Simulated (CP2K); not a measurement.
# GeSi2H7 (SMILES [SiH2][SiH2][GeH3]) at AM1

What is the energy change on altering one bond length of GeSi2H7 at AM1? 

The results are computed with CP2K 2026.2.

### Step 1. The structure to begin with

GeSi2H7: 10 atoms, total charge 0, spin state doublet. As SMILES, `[SiH2][SiH2][GeH3]`. The shape comes from GFN2-xTB, which is rough for such elements, and wasn't checked as a minimum. This is one conformer, not always the lowest.

Bond lengths: Si1–Si2 2.280 Å, Si2–Ge3 2.336 Å, Si1–H4 1.467 Å, Si1–H5 1.467 Å, Si2–H6 1.472 Å, Si2–H7 1.476 Å, Ge3–H8 1.502 Å, Ge3–H9 1.503 Å, Ge3–H10 1.504 Å. Some angles: Si1–Si2–Ge3 109.9°, Si1–Si2–H6 107.9°, Si1–Si2–H7 119.8°, Ge3–Si2–H6 107.8°, Ge3–Si2–H7 106.8°, Si2–Si1–H4 120.2°, Si2–Si1–H5 120.7°, Si2–Ge3–H8 117.3°, Si2–Ge3–H9 114.9°, Si2–Ge3–H10 115.5°.

### Step 2. Energy and forces at AM1

molecule.xyz reads:

```xyz
10

Si    -1.930870     0.609850    -0.684730
Si     0.306970     0.838140    -0.313390
Ge     1.108490    -1.007760     0.873420
H     -2.458410    -0.621070    -1.284200
H     -2.704080     1.700270    -1.287850
H      0.506190     2.032620     0.522750
H      1.221810     1.042040    -1.453750
H      2.571650    -1.023980     1.214550
H      0.459550    -1.229580     2.210600
H      0.918690    -2.340540     0.202610
```

calc.inp reads:

```
&GLOBAL
 PROJECT_NAME calc
 RUN_TYPE ENERGY_FORCE
 PRINT_LEVEL MEDIUM
&END GLOBAL

&FORCE_EVAL
 METHOD Quickstep
 &DFT
  CHARGE 0
  MULTIPLICITY 2
  UKS T
  &QS
   METHOD AM1
   EPS_DEFAULT 1.0E-10
   &SE
    &COULOMB
     CUTOFF [angstrom] 50
     RC_RANGE [angstrom] 0
    &END COULOMB
    &EXCHANGE
     CUTOFF [angstrom] 50
     RC_RANGE [angstrom] 0
    &END EXCHANGE
   &END SE
  &END QS
  # isolated system
  &POISSON
   PERIODIC NONE
   POISSON_SOLVER ANALYTIC
  &END POISSON
  &SCF
   SCF_GUESS ATOMIC
   EPS_SCF 1.0E-06
   MAX_SCF 40
   &OT ON
    MINIMIZER DIIS
    PRECONDITIONER FULL_ALL
   &END OT
   &OUTER_SCF
    EPS_SCF 1.0E-06
    MAX_SCF 8
   &END OUTER_SCF
  &END SCF
  &PRINT
   &MOMENTS
    PERIODIC F
    REFERENCE COM
    MAX_MOMENT 1
   &END MOMENTS
   &MO_CUBES
    NLUMO 1
    NHOMO -1
    WRITE_CUBE F
   &END MO_CUBES
   &HIRSHFELD OFF
   &END HIRSHFELD
  &END PRINT
 &END DFT
 &SUBSYS
  &CELL
   ABC [angstrom] 17.3 16.4 15.7
   PERIODIC NONE
  &END CELL
  &TOPOLOGY
   COORD_FILE_NAME molecule.xyz
   COORD_FILE_FORMAT XYZ
   &CENTER_COORDINATES
   &END CENTER_COORDINATES
  &END TOPOLOGY
 &END SUBSYS
 &PRINT
  &FORCES ON
  &END FORCES
 &END PRINT
&END FORCE_EVAL
```

Run with:

```bash
$ OMP_NUM_THREADS=1 cp2k.psmp -i calc.inp -o calc.out
```

Output:

```text
CP2K| version string:                                       CP2K version 2026.2
[...]
 GLOBAL| Method name                                                        CP2K
[...]
 GLOBAL| Run type                                                   ENERGY_FORCE
[...]
                             - Atoms:                                         10
[...]
                             - Spherical basis functions:                     19
[...]
 Number of electrons:                                                         10
[...]
     1 OT DIIS     0.15E+00    0.0     0.12731107       -10.3402492701 -1.03E+01
[...]
    15 OT DIIS     0.15E+00    0.0     0.00000097       -12.6115076411 -1.32E-10
  *** SCF run converged in    15 steps ***
  Core-core repulsion energy [eV]:                            736.56751965107765
  Core Hamiltonian energy [eV]:                              -486.19082533167017
  Two-electron integral energy [eV]:                        -1187.10653950227425
  Electronic energy [eV]:                                   -1079.74409508280723
  Total energy [eV]:                                         -343.17657543172959
  Atomic reference energy [eV]:                               345.58400545465383
  Heat of formation [kcal/mol]:                                55.51665959416891
[...]
 SE_DIPOLE| Moment [Debye]          0.05751196      -0.09012017       0.15517706
 SE_DIPOLE| Derivative [a.u.]       0.00000000       0.00000000       0.00000000
 *** WARNING in qs_scf_post_se.F:140 :: Printing of MO cube files not ***
 *** implemented for Semi-Empirical method.                           ***
 ENERGY| Total FORCE_EVAL ( QS ) energy [hartree]            -12.611507641406170
 FORCES| Atomic forces [hartree/bohr]
 FORCES|   Atom     x               y               z               |f|
 FORCES|      1 -2.34003300E-02 -4.49377801E-03 -7.68674506E-03   2.50370832E-02
 FORCES|      2  2.37612806E-02  1.04056555E-02  9.08006826E-04   2.59557431E-02
 FORCES|      3 -3.71822634E-03  1.32206783E-03 -1.87978809E-03   4.37111813E-03
 FORCES|      4  3.49292839E-03 -6.53060249E-04  2.21981853E-03   4.18982467E-03
 FORCES|      5  3.82915952E-03  1.87713064E-03  2.30655744E-03   4.84832851E-03
 FORCES|      6 -1.70785403E-03 -1.56293334E-03  1.04017371E-03   2.53800854E-03
 FORCES|      7 -4.95419236E-03 -2.80519988E-03 -1.19982013E-04   5.69452053E-03
 FORCES|      8  1.35037216E-02  4.05639317E-03  8.55427680E-04   1.41257417E-02
 FORCES|      9 -7.75581059E-03  1.40899278E-03  1.13866900E-02   1.38489916E-02
 FORCES|     10 -3.05067683E-03 -9.55526842E-03 -9.03015906E-03   1.34964275E-02
 FORCES| Sum    -1.45716772E-16  1.59594560E-16  3.46944695E-16
 FORCES| Total atomic force                                       4.08747382E-16
[...]
```

Wall time 1.6 s (1 thread of Arm Neoverse N1, shared host); peak memory 0.14 GiB.

### Step 3. The distorted shape

molecule.xyz reads:

```xyz
10

Si    -1.911891     0.743120    -0.617653
Si     0.325949     0.971410    -0.246313
Ge     1.127469    -0.874490     0.940497
H     -2.439431    -0.487800    -1.217123
H     -2.685101     1.833540    -1.220773
H      0.525169     2.165890     0.589827
H      1.240789     1.175310    -1.386673
H      2.590629    -0.890710     1.281627
H      0.478529    -1.096310     2.277677
H      0.918690    -2.340540     0.202610
```

gas.inp reads:

```
&GLOBAL
  PROJECT_NAME gas
  RUN_TYPE ENERGY_FORCE
  PRINT_LEVEL MEDIUM
&END GLOBAL
&FORCE_EVAL
  METHOD Quickstep
  &DFT
    MULTIPLICITY 2
    LSD T
    # Quickstep
    &QS
      METHOD AM1
      EPS_DEFAULT 1.0E-10
      &SE
        &COULOMB
          CUTOFF [angstrom] 50
          RC_RANGE [angstrom] 0
        &END COULOMB
        &EXCHANGE
          CUTOFF [angstrom] 50
          RC_RANGE [angstrom] 0
        &END EXCHANGE
      &END SE
    &END QS
    &POISSON
      PERIODIC NONE
      POISSON_SOLVER ANALYTIC
    &END POISSON
    # SCF settings
    &SCF
      SCF_GUESS ATOMIC
      EPS_SCF 1.0E-06
      MAX_SCF 40
      &OT
        MINIMIZER DIIS
        PRECONDITIONER FULL_ALL
      &END OT
      &OUTER_SCF
        EPS_SCF 1.0E-06
        MAX_SCF 8
      &END OUTER_SCF
    &END SCF
    # extra output
    &PRINT
      &MOMENTS
        PERIODIC F
        REFERENCE COM
        MAX_MOMENT 1
      &END MOMENTS
      &MO_CUBES
        NLUMO 1
        NHOMO -1
        WRITE_CUBE F
      &END MO_CUBES
      &HIRSHFELD OFF
      &END HIRSHFELD
    &END PRINT
  &END DFT
  # structure
  &SUBSYS
    # vacuum box
    &CELL
      ABC 17.3 16.5 15.7
      PERIODIC NONE
    &END CELL
    &TOPOLOGY
      COORD_FILE_NAME molecule.xyz
      COORD_FILE_FORMAT XYZ
      &CENTER_COORDINATES
      &END CENTER_COORDINATES
    &END TOPOLOGY
  &END SUBSYS
  # extra output
  &PRINT
    &FORCES ON
    &END FORCES
  &END PRINT
&END FORCE_EVAL
```

Run with:

```bash
$ OMP_NUM_THREADS=1 cp2k.psmp -i gas.inp > gas.out 2>&1
```

Output:

```text
CP2K| version string:                                       CP2K version 2026.2
[...]
 GLOBAL| Method name                                                        CP2K
[...]
 GLOBAL| Run type                                                   ENERGY_FORCE
[...]
                             - Atoms:                                         10
[...]
                             - Spherical basis functions:                     19
[...]
 Number of electrons:                                                         10
[...]
     1 OT DIIS     0.15E+00    0.0     0.12582628       -10.3582412164 -1.04E+01
[...]
    17 OT DIIS     0.15E+00    0.0     0.00000091       -12.6093868138 -1.41E-10
  *** SCF run converged in    17 steps ***
  Core-core repulsion energy [eV]:                            732.95147497628000
  Core Hamiltonian energy [eV]:                              -485.76369841569232
  Two-electron integral energy [eV]:                        -1180.61328269267415
  Electronic energy [eV]:                                   -1076.07033976202933
  Total energy [eV]:                                         -343.11886478574939
  Atomic reference energy [eV]:                               345.58400545465383
  Heat of formation [kcal/mol]:                                56.84749881164706
[...]
 SE_DIPOLE| Moment [Debye]          0.05951779       0.06840272       0.21318442
 SE_DIPOLE| Derivative [a.u.]       0.00000000       0.00000000       0.00000000
 *** WARNING in qs_scf_post_se.F:140 :: Printing of MO cube files not ***
 *** implemented for Semi-Empirical method.                           ***
 ENERGY| Total FORCE_EVAL ( QS ) energy [hartree]            -12.609386813947793
 FORCES| Atomic forces [hartree/bohr]
 FORCES|   Atom     x               y               z               |f|
 FORCES|      1 -2.33378455E-02 -4.47789486E-03 -7.68437230E-03   2.49751106E-02
 FORCES|      2  2.36706095E-02  1.04489515E-02  9.04580428E-04   2.58900871E-02
 FORCES|      3 -8.70469079E-03 -3.21819664E-02 -1.92956942E-02   3.85197926E-02
 FORCES|      4  3.50381881E-03 -6.43533824E-04  2.21893433E-03   4.19696934E-03
 FORCES|      5  3.81615298E-03  1.86686593E-03  2.31084773E-03   4.83613784E-03
 FORCES|      6 -1.72270087E-03 -1.50471658E-03  1.03074005E-03   2.50884343E-03
 FORCES|      7 -4.94202853E-03 -2.79980241E-03 -1.46254032E-04   5.68189490E-03
 FORCES|      8  1.34610079E-02  3.89602253E-03  8.25532042E-04   1.40377786E-02
 FORCES|      9 -7.73079041E-03  1.25391132E-03  1.13081202E-02   1.37553988E-02
 FORCES|     10  1.98646685E-03  2.41421628E-02  8.52756581E-03   2.56809161E-02
 FORCES| Sum    -1.87350135E-16  2.08166817E-17  8.32667268E-17
 FORCES| Total atomic force                                       2.06074635E-16
[...]
```

Run time: 1.6 s. Hardware: 1 thread of Arm Neoverse N1, shared host; peak memory 0.14 GiB.

### Step 4. Summary of results

At AM1:

| quantity | value |
| --- | --- |
| first shape: total energy | -12.61151 Eh |
| first shape: dipole moment | 0.19 D |
| first shape: heat of formation at this unrelaxed shape | 55.5 kcal/mol |
| first shape: largest force on an atom | 1.335 eV/Å |
| distorted shape: total energy | -12.60939 Eh |
| distorted shape: dipole moment | 0.23 D |
| distorted shape: heat of formation at this unrelaxed shape | 56.8 kcal/mol |
| distorted shape: largest force on an atom | 1.981 eV/Å |
| energy change with the Ge3–H10 bond stretched from 1.504 to 1.654 Å | 0.058 eV |

What this shows: With the Ge3–H10 bond stretched from 1.504 to 1.654 Å the energy rises by 0.06 eV (5.6 kJ/mol). The first shape isn't relaxed at this level, so the change isn't measured from a minimum. The largest force (first shape) is 1.33 eV/Å: the shape isn't a stationary point for this species at this level.
